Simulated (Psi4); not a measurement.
# C2H3In (SMILES C#[C][InH2]) at PBE/def2-TZVPP (density fitting, core potential, sweep point 4)

What is the vertical ionisation energy of C2H3In at PBE/def2-TZVPP (density fitting, core potential, sweep point 4)? 

The calculation is run with Psi4 1.11.

## 1. The molecule

C2H3In: 6 atoms, total charge 0, spin state singlet. SMILES: `C#[C][InH2]`. The coordinates come from a PBE0-D4/def2-TZVP relaxation.

Bond lengths: C1–C2 1.210 Å, C2–In3 2.097 Å, C1–H4 1.067 Å, In3–H5 1.713 Å, In3–H6 1.713 Å. Angles: C1–C2–In3 180.0°, C2–C1–H4 180.0°, C2–In3–H5 117.0°, C2–In3–H6 117.0°, H5–In3–H6 126.0°.

## 2. A single-point energy at PBE/def2-TZVPP (density fitting, core potential, sweep point 4)

File c2h3in.in:

```
memory 1600 MB

molecule molecule1 {
  0 1
  C     -0.186600    -1.928000     0.015100
  C     -0.070400    -0.723400     0.005900
  In     0.131900     1.363900    -0.010600
  H     -0.289000    -2.989600     0.023300
  H      0.673500     2.081500    -1.468800
  H     -0.259400     2.195500     1.435000
  units angstrom
  symmetry c1
}

set basis def2-TZVPP
set puream true
set scf_type df
set dft_radial_points 99
set dft_spherical_points 590

E, wfn = energy('pbe', return_wfn=True)
```

The run is started by

```
$ psi4 -i c2h3in.in -o c2h3in.out -n 1
```

c2h3in.out:

```text
[...]
    !!!  WARNING: ECP capability is in beta. Please check occupations closely.  !!!
[...]
  Running in c1 symmetry.
[...]
  Nuclear repulsion =   91.358346393140707
[...]
  Multiplicity = 1
[...]
  Nalpha       = 18
  Nbeta        = 18
[...]
    Number of basis functions: 154
[...]
   @DF-RKS iter   1:  -267.42859111802113   -6.95575e-01   6.64961e-03 ADIIS/DIIS
[...]
   @DF-RKS iter   9:  -267.97135912755613   -3.22208e-07   9.19993e-07 DIIS
[...]
    Orbital Energies [Eh]
    ---------------------
    Doubly Occupied:
       1A     -9.879254     2A     -9.874390     3A     -4.489317
       4A     -2.938355     5A     -2.925142     6A     -2.924732
       7A     -0.705980     8A     -0.698082     9A     -0.696630
      10A     -0.695708    11A     -0.692934    12A     -0.660422
      13A     -0.482383    14A     -0.407527    15A     -0.293814
      16A     -0.276998    17A     -0.254773    18A     -0.242276
[...]
  @DF-RKS Final Energy:  -267.97135912755613
   => Energetics <=
    Nuclear Repulsion Energy =             91.3583463931407067
    One-Electron Energy =                -620.3113243044164165
    Two-Electron Energy =                 289.4437577394223808
    DFT Exchange-Correlation Energy =     -28.4621389557027307
    Empirical Dispersion Energy =           0.0000000000000000
    VV10 Nonlocal Energy =                  0.0000000000000000
    Total Energy =                       -267.9713591275561271
[...]
 Multipole Moments:
 ------------------------------------------------------------------------------------
     Multipole            Electronic (a.u.)      Nuclear  (a.u.)        Total (a.u.)
 ------------------------------------------------------------------------------------
 L = 1.  Multiply by 2.5417464519 to convert [e a0] to [Debye]
 Dipole X            :          3.2992967           -3.2900290            0.0092677
 Dipole Y            :         34.0892228          -33.9949526            0.0942702
 Dipole Z            :         -0.2663511            0.2657071           -0.0006440
 Magnitude           :                                                    0.0947269
[...]
```

Wall time 16 s (1 thread of Intel Xeon Platinum 8488C (Sapphire Rapids), shared host); peak memory 0.85 GiB.

## 3. The doublet cation

File job.in:

```
memory 1600 mb

molecule mol {
  1 2
  C     -0.186600    -1.928000     0.015100
  C     -0.070400    -0.723400     0.005900
  In     0.131900     1.363900    -0.010600
  H     -0.289000    -2.989600     0.023300
  H      0.673500     2.081500    -1.468800
  H     -0.259400     2.195500     1.435000
  symmetry c1
}

set globals {
  basis def2-TZVPP
  reference uks
  puream true
  scf_type df
  dft_radial_points 99
  dft_spherical_points 590
  maxiter 100
}

e, wfn = energy('pbe', return_wfn=True)
```

The run is started by

```
$ psi4 job.in job.out -n 1
```

job.out:

```text
[...]
    !!!  WARNING: ECP capability is in beta. Please check occupations closely.  !!!
[...]
  Running in c1 symmetry.
[...]
  Nuclear repulsion =   91.358346393140707
[...]
  Multiplicity = 2
[...]
  Nalpha       = 18
  Nbeta        = 17
[...]
    Number of basis functions: 154
[...]
   @DF-UKS iter   1:  -267.09614739446243   -3.63131e-01   6.39705e-03 ADIIS/DIIS
[...]
   @DF-UKS iter  13:  -267.62035630732908   -5.06237e-08   4.71750e-07 DIIS
[...]
   @S^2 Observed:                7.555392303E-01
[...]
    Orbital Energies [Eh]
    ---------------------
    Alpha Occupied:
       1A    -10.138711     2A    -10.126003     3A     -4.718121
       4A     -3.164577     5A     -3.155973     6A     -3.153875
       7A     -0.936128     8A     -0.930550     9A     -0.924213
      10A     -0.923568    11A     -0.922078    12A     -0.912311
      13A     -0.707620    14A     -0.635822    15A     -0.525765
      16A     -0.518896    17A     -0.492288    18A     -0.489661
    Alpha Virtual:
      19A     -0.299254    20A     -0.242994    21A     -0.236120
      22A     -0.197957    23A     -0.164380    24A     -0.105267
      25A     -0.103692    26A     -0.101142    27A     -0.081602
[...]
  @DF-UKS Final Energy:  -267.62035630732908
   => Energetics <=
    Nuclear Repulsion Energy =             91.3583463931407067
    One-Electron Energy =                -611.9191871762666324
    Two-Electron Energy =                 281.1205481637174444
    DFT Exchange-Correlation Energy =     -28.1800636879205655
    Empirical Dispersion Energy =           0.0000000000000000
    VV10 Nonlocal Energy =                  0.0000000000000000
    Total Energy =                       -267.6203563073290752
  UHF NO Occupations:
  HONO-2 :   16  A 1.9989877
  HONO-1 :   17  A 1.9986064
[...]
 Multipole Moments:
 ------------------------------------------------------------------------------------
     Multipole            Electronic (a.u.)      Nuclear  (a.u.)        Total (a.u.)
 ------------------------------------------------------------------------------------
 L = 1.  Multiply by 2.5417464519 to convert [e a0] to [Debye]
 Dipole X            :          3.1865442           -3.2900290           -0.1034848
 Dipole Y            :         32.9225501          -33.9949526           -1.0724024
 Dipole Z            :         -0.2574928            0.2657071            0.0082143
 Magnitude           :                                                    1.0774152
[...]
```

Run time: 30 s. Hardware: 1 thread of Intel Xeon Platinum 8488C (Sapphire Rapids), shared host; peak memory 0.85 GiB.

## 4. Results

Level: PBE/def2-TZVPP (density fitting, core potential, sweep point 4).

| quantity | value |
| --- | --- |
| singlet C2H3In: total energy | -267.97136 Eh |
| singlet C2H3In: dipole moment | 0.24 D |
| singlet C2H3In: HOMO energy | -6.59 eV |
| singlet C2H3In: LUMO energy | -2.75 eV |
| singlet C2H3In: HOMO–LUMO gap | 3.84 eV |
| doublet cation: total energy | -267.62036 Eh |
| doublet cation: HOMO energy (highest over α and β) | -13.17 eV |
| doublet cation: LUMO energy (lowest over α and β) | -12.47 eV |
| doublet cation: ⟨S²⟩ | 0.756 |
| vertical ionisation energy (to the doublet cation) | 9.551 eV |

What this shows: The vertical ionisation energy comes to 9.55 eV (922 kJ/mol). The negative HOMO energy of the first species, 6.59 eV, lies 2.96 eV below that difference.
